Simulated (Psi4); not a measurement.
**CH3ClFIn (SMILES [CH3][In]([F])[Cl]): B3LYP/def2-SVP (core potential)**

What is the energy change on altering one bond length of CH3ClFIn at B3LYP/def2-SVP (core potential)? 

The results are computed with Psi4 1.11.

1 further run of the same task is left out (set aside as unsound or not needed). Runs told in other sessions of the task aren't counted.

## Step 1: The molecule

CH3ClFIn has 7 atoms, charge 0, and is taken as a singlet. As SMILES, `[CH3][In]([F])[Cl]`. Geometry: relaxed at PBE0-D4/def2-TZVP.

Bond lengths: C1–In2 2.122 Å, In2–F3 1.947 Å, In2–Cl4 2.316 Å, C1–H5 1.089 Å, C1–H6 1.090 Å, C1–H7 1.088 Å. Angles: C1–In2–F3 121.8°, C1–In2–Cl4 129.4°, F3–In2–Cl4 108.8°, In2–C1–H5 109.1°, In2–C1–H6 108.9°, In2–C1–H7 109.1°, H5–C1–H6 109.2°, H5–C1–H7 110.4°, H6–C1–H7 110.2°.

## Step 2: A single-point energy at B3LYP/def2-SVP (core potential)

Contents of calc.inp:

```
memory 2200 mb

molecule geom {
  0 1
  C
  In 1 2.121535
  F 2 1.947314 1 121.76454
  Cl 2 2.3155 3 108.8288 1 -179.96375
  H 1 1.089274 2 109.08969 3 125.2862
  H 1 1.089632 5 109.22358 2 -118.94781
  H 1 1.088322 5 110.36468 6 -121.24898
  symmetry c1
  no_reorient
  no_com
}

set globals {
  puream               true
  e_convergence        1e-09
  d_convergence        1e-08
  scf_type             pk
  dft_radial_points    99
  dft_spherical_points 590
}

energy('b3lyp/def2-SVP')
```

Run with:

```sh
$ psi4 -n 1 calc.inp calc.out
```

calc.out:

```text
[...]
    !!!  WARNING: ECP capability is in beta. Please check occupations closely.  !!!
[...]
  Running in c1 symmetry.
[...]
  Nuclear repulsion =  240.938707673130864
[...]
  Multiplicity = 1
[...]
  Nalpha       = 28
  Nbeta        = 28
[...]
    Number of basis functions: 87
[...]
   @RKS iter   1:  -789.64307614095503   -1.04437e+00   9.75835e-03 ADIIS/DIIS
[...]
   @RKS iter  12:  -789.98691388270629   -7.95808e-13   2.57153e-09 DIIS
[...]
    Orbital Energies [Eh]
    ---------------------
    Doubly Occupied:
       1A   -101.482415     2A    -24.614180     3A    -10.219220
       4A     -9.436313     5A     -7.202535     6A     -7.197120
       7A     -7.196374     8A     -4.702969     9A     -3.112204
      10A     -3.104047    11A     -3.101431    12A     -1.070895
      13A     -0.827259    14A     -0.803576    15A     -0.797142
      16A     -0.795076    17A     -0.789356    18A     -0.757675
      19A     -0.702570    20A     -0.438869    21A     -0.437200
      22A     -0.436656    23A     -0.361279    24A     -0.355755
      25A     -0.352948    26A     -0.319901    27A     -0.313029
      28A     -0.302905
[...]
  @RKS Final Energy:  -789.98691388270629
   => Energetics <=
    Nuclear Repulsion Energy =            240.9387076731308639
    One-Electron Energy =               -1643.6994396891923316
    Two-Electron Energy =                 662.9846785663321498
    DFT Exchange-Correlation Energy =     -50.2108604329770571
    Empirical Dispersion Energy =           0.0000000000000000
    VV10 Nonlocal Energy =                  0.0000000000000000
    Total Energy =                       -789.9869138827062898
[...]
 Multipole Moments:
 ------------------------------------------------------------------------------------
     Multipole            Electronic (a.u.)      Nuclear  (a.u.)        Total (a.u.)
 ------------------------------------------------------------------------------------
 L = 1.  Multiply by 2.5417464519 to convert [e a0] to [Debye]
 Dipole X            :         -0.0227681            0.0240003            0.0012322
 Dipole Y            :        -11.1890751           11.4341561            0.2450810
 Dipole Z            :         -6.2771314            4.7342190           -1.5429124
 Magnitude           :                                                    1.5622564
[...]
```

It took 13 s on 1 thread of AMD EPYC 7R43 (Zen 3), shared host; peak memory 1 GiB.

## Step 3: The distorted shape: energy and gradient at B3LYP/def2-SVP (core potential)

Contents of ch3clfin.dat:

```
memory 2200 mb

molecule m {
  0 1
  C      0.504720     2.457480     1.028260
  In     1.286520     0.659980     0.216660
  F      3.201520     0.380580     0.000460
  Cl    -0.728400    -2.728700    -1.135500
  H     -0.217380     2.879080     0.330160
  H      0.004220     2.231780     1.969460
  H      1.321820     3.156480     1.196160
  symmetry c1
}

set {
  reference            rks
  puream               true
  e_convergence        1e-09
  d_convergence        1e-08
  scf_type             pk
  dft_radial_points    99
  dft_spherical_points 590
}

e_tot, wfn = gradient('b3lyp/def2-SVP', return_wfn=True)
oeprop(wfn, 'WIBERG_LOWDIN_INDICES', 'DIPOLE', 'QUADRUPOLE', title='B3LYP')
print_variables()
```

Run with:

```sh
$ psi4 -i ch3clfin.dat -o ch3clfin.out -n 1
```

ch3clfin.out:

```text
[...]
    !!!  WARNING: ECP capability is in beta. Please check occupations closely.  !!!
[...]
  Running in c1 symmetry.
[...]
  Nuclear repulsion =  191.377696089421022
[...]
  Multiplicity = 1
[...]
  Nalpha       = 28
  Nbeta        = 28
[...]
    Number of basis functions: 87
[...]
   @RKS iter   1:  -789.41220387765998   -1.04344e+00   1.00782e-02 DIIS/ADIIS
[...]
   @RKS iter  17:  -789.86228833567793   -2.66027e-11   3.29313e-09 DIIS
[...]
    Orbital Energies [Eh]
    ---------------------
    Doubly Occupied:
       1A   -101.409873     2A    -24.656086     3A    -10.259211
       4A     -9.360577     5A     -7.129550     6A     -7.120227
       7A     -7.120215     8A     -4.746495     9A     -3.153793
      10A     -3.148514    11A     -3.144459    12A     -1.110063
      13A     -0.847333    14A     -0.838488    15A     -0.836146
      16A     -0.836114    17A     -0.827422    18A     -0.740001
      19A     -0.690820    20A     -0.474753    21A     -0.471763
      22A     -0.462197    23A     -0.392603    24A     -0.389513
      25A     -0.374011    26A     -0.239302    27A     -0.226978
      28A     -0.226864
[...]
  @RKS Final Energy:  -789.86228833567793
   => Energetics <=
    Nuclear Repulsion Energy =            191.3776960894210220
    One-Electron Energy =               -1544.3736287575659389
    Two-Electron Energy =                 613.2649199464224239
    DFT Exchange-Correlation Energy =     -50.1312756139554523
    Empirical Dispersion Energy =           0.0000000000000000
    VV10 Nonlocal Energy =                  0.0000000000000000
    Total Energy =                       -789.8622883356779312
[...]
  -Total Gradient:
     Atom            X                  Y                   Z
    ------   -----------------  -----------------  -----------------
       1        0.012002205626    -0.011190075245    -0.005536911121
       2        0.005832784445     0.026235843885     0.010956255353
       3       -0.005435027547     0.003207144851     0.001642650472
       4       -0.010448172834    -0.018705012201    -0.007498178676
       5        0.004037846089    -0.001064855872     0.004979413352
       6        0.002655272521     0.003272999888    -0.005086513465
       7       -0.008708029307    -0.001724743409     0.000558172639
[...]
 Multipole Moments:
 ------------------------------------------------------------------------------------
     Multipole            Electronic (a.u.)      Nuclear  (a.u.)        Total (a.u.)
 ------------------------------------------------------------------------------------
 L = 1.  Multiply by 2.5417464519 to convert [e a0] to [Debye]
 Dipole X            :         19.8506787          -19.6187818            0.2318969
 Dipole Y            :         29.3159662          -26.1654037            3.1505625
 Dipole Z            :         11.5580047          -10.2170492            1.3409555
 Magnitude           :                                                    3.4319065
 L = 2.  Multiply by 1.3450342976 to convert [e a0^2] to [Debye ang]
 Quadrupole XX       :       -403.8710311          360.1008021          -43.7702290
 Quadrupole XY       :       -297.6962203          290.4200692           -7.2761511
[...]
```

Wall time 19 s (1 thread of AMD EPYC 7R43 (Zen 3), shared host); peak memory 0.97 GiB.

## Step 4: Results

At B3LYP/def2-SVP (core potential):

| quantity | value |
| --- | --- |
| first shape: total energy | -789.98691 Eh |
| first shape: dipole moment | 3.97 D |
| first shape: HOMO energy | -8.24 eV |
| first shape: LUMO energy | -1.70 eV |
| first shape: HOMO–LUMO gap | 6.55 eV |
| distorted shape: total energy | -789.86229 Eh |
| distorted shape: dipole moment | 8.72 D |
| distorted shape: HOMO energy | -6.17 eV |
| distorted shape: LUMO energy | -4.89 eV |
| distorted shape: HOMO–LUMO gap | 1.29 eV |
| distorted shape: largest force on an atom | 1.492 eV/Å |
| energy change with the In2–Cl4 bond stretched from 2.316 to 4.168 Å | 3.391 eV |

In words: With the In2–Cl4 bond stretched from 2.316 to 4.168 Å the energy rises by 3.39 eV (78 kcal/mol). The first shape isn't relaxed at this level, so the change isn't measured from a minimum. A restricted reference can't describe the breaking bond well at this length. 
